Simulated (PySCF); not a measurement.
# Ar⁺: the SCF solver's settings

Aim: find out which solver settings change the answer for Ar⁺.

Method: each script names its method and basis; program: PySCF 2.14.0.

2 further runs of the same task are left out: 2 that didn't finish.

**1. The atom**

Ar⁺: 1 atom, charge 1, spin multiplicity 2.

**2. The base run**

Input file input.py:

```python
from pyscf import gto, scf, cc

mol = gto.M(
    atom='Ar 0 0 0',
    basis='6-31+g*',
    charge=1,
    spin=1,
    verbose=3,
)
mf = scf.UHF(mol)
mf.kernel()
mycc = cc.CCSD(mf, frozen=5)
mycc.kernel()
mycc.ccsd_t()
mf.dip_moment()
print('orbital energies (hartree):', [e[max(0, n-3):n+3].round(4) for e, n in zip(mf.mo_energy, mol.nelec)])
```

The run is started by

```sh
> python input.py
```

Its log is not repeated here.

It gives: E(SCF) = -526.234331 Eh, E(CCSD) − E(SCF) = -0.12779 Eh, (T) = -0.00120 Eh, ⟨S²⟩ = 0.755.

**3. DIIS space 2**

Variant 1 changes DIIS space: default → 2.

input.py: that of step 2 with these lines changed.

```diff
@@ -10,2 +10,3 @@
 mf = scf.UHF(mol)
+mf.diis_space = 2
 mf.kernel()
```

The run is started by

```sh
> python input.py
```

What it wrote:

```text
converged SCF energy = -526.2343310584  <S^2> = 0.75512856  2S+1 = 2.005122
E(UCCSD) = -526.3621244337638  E_corr = -0.1277933753634544
UCCSD(T) correction = -0.00120008776388885

WARN: System has nonzero charge 1; the dipole moment is origin-dependent.
Location of origin: [0. 0. 0.]

Dipole moment(X, Y, Z, Debye):  0.00000, -0.00000, -0.00000
orbital energies (hartree): [array([-1.1286, -1.0416, -1.0416, -0.1193, -0.0617, -0.0505]), array([-1.6426, -1.0122, -1.0122, -0.4934, -0.1142, -0.0493])]
```

It took 0.75 s on 1 thread, shared host.

Outcome: E(SCF) = -526.234331 Eh (no change), E(CCSD) − E(SCF) = -0.12779 Eh, (T) = -0.00120 Eh, ⟨S²⟩ = 0.755.

**4. Initial guess mod_huckel**

Variant 2 changes initial guess: minao → mod_huckel.

input.py: that of step 2 with these lines changed.

```diff
@@ -10,2 +10,3 @@
 mf = scf.UHF(mol)
+mf.init_guess = 'mod_huckel'
 mf.kernel()
```

The run is started by

```sh
> python input.py
```

What it wrote:

```text
converged SCF energy = -526.234331058403  <S^2> = 0.75512851  2S+1 = 2.005122
E(UCCSD) = -526.3621244333892  E_corr = -0.1277933749859544
UCCSD(T) correction = -0.00120008825564811

WARN: System has nonzero charge 1; the dipole moment is origin-dependent.
Location of origin: [0. 0. 0.]

Dipole moment(X, Y, Z, Debye): -0.00000, -0.00000,  0.00000
orbital energies (hartree): [array([-1.1286, -1.0416, -1.0416, -0.1193, -0.0617, -0.0505]), array([-1.6426, -1.0122, -1.0122, -0.4934, -0.1142, -0.0493])]
```

It took 0.76 s on 1 thread, shared host.

Result: E(SCF) = -526.234331 Eh (no change), E(CCSD) − E(SCF) = -0.12779 Eh, (T) = -0.00120 Eh, ⟨S²⟩ = 0.755.

**5. Initial guess sap**

Variant 3 changes initial guess: minao → sap.

input.py: that of step 2 with these lines changed.

```diff
@@ -10,2 +10,3 @@
 mf = scf.UHF(mol)
+mf.init_guess = 'sap'
 mf.kernel()
```

The run is started by

```sh
> python input.py
```

What it wrote:

```text
Found SAP basis sapgrasplarge

WARN: SAP basis coefficients must be equal or closeto total electronic charge: -18.0 !≃ 17
Check fails with value 1.0

converged SCF energy = -526.2343310584  <S^2> = 0.75512848  2S+1 = 2.0051219
E(UCCSD) = -526.3621244332523  E_corr = -0.1277933748519966
UCCSD(T) correction = -0.00120008833244358

WARN: System has nonzero charge 1; the dipole moment is origin-dependent.
Location of origin: [0. 0. 0.]

Dipole moment(X, Y, Z, Debye):  0.00000, -0.00000,  0.00000
orbital energies (hartree): [array([-1.1286, -1.0416, -1.0416, -0.1193, -0.0617, -0.0505]), array([-1.6426, -1.0122, -1.0122, -0.4934, -0.1142, -0.0493])]
```

It took 0.75 s on 1 thread, shared host.

Result: E(SCF) = -526.234331 Eh (no change), E(CCSD) − E(SCF) = -0.12779 Eh, (T) = -0.00120 Eh, ⟨S²⟩ = 0.755.

**6. DIIS space 12**

Variant 4 changes DIIS space: default → 12.

input.py: that of step 2 with these lines changed.

```diff
@@ -10,2 +10,3 @@
 mf = scf.UHF(mol)
+mf.diis_space = 12
 mf.kernel()
```

The run is started by

```sh
> python input.py
```

What it wrote:

```text
converged SCF energy = -526.234331058403  <S^2> = 0.75512851  2S+1 = 2.005122
E(UCCSD) = -526.3621244334353  E_corr = -0.1277933750321197
UCCSD(T) correction = -0.00120008825839742

WARN: System has nonzero charge 1; the dipole moment is origin-dependent.
Location of origin: [0. 0. 0.]

Dipole moment(X, Y, Z, Debye):  0.00000,  0.00000,  0.00000
orbital energies (hartree): [array([-1.1286, -1.0416, -1.0416, -0.1193, -0.0617, -0.0505]), array([-1.6426, -1.0122, -1.0122, -0.4934, -0.1142, -0.0493])]
```

It took 0.73 s on 1 thread, shared host.

Outcome: E(SCF) = -526.234331 Eh (no change), E(CCSD) − E(SCF) = -0.12779 Eh, (T) = -0.00120 Eh, ⟨S²⟩ = 0.755.

**7. Side by side**

```tsv
run	E(SCF) (hartree)	from base (eV)	gap, α spin (eV)	after the SCF
base	-526.234331	0	25.10	CCSD(T) correlation -3.510 eV, core frozen
DIIS space 2	-526.234331	0.0000	25.10	CCSD(T) correlation -3.510 eV, core frozen
initial guess mod_huckel	-526.234331	0.0000	25.10	CCSD(T) correlation -3.510 eV, core frozen
initial guess sap	-526.234331	0.0000	25.10	CCSD(T) correlation -3.510 eV, core frozen
DIIS space 12	-526.234331	0.0000	25.10	CCSD(T) correlation -3.510 eV, core frozen
```

Wall time on 1 thread, shared host, start-up included: base 0.79 s; DIIS space 2 0.75 s; initial guess mod_huckel 0.76 s; initial guess sap 0.75 s; DIIS space 12 0.73 s.

What this shows: The SCF energy stays the same, to the digits that matter, with DIIS space 2 or initial guess mod_huckel or initial guess sap or DIIS space 12.
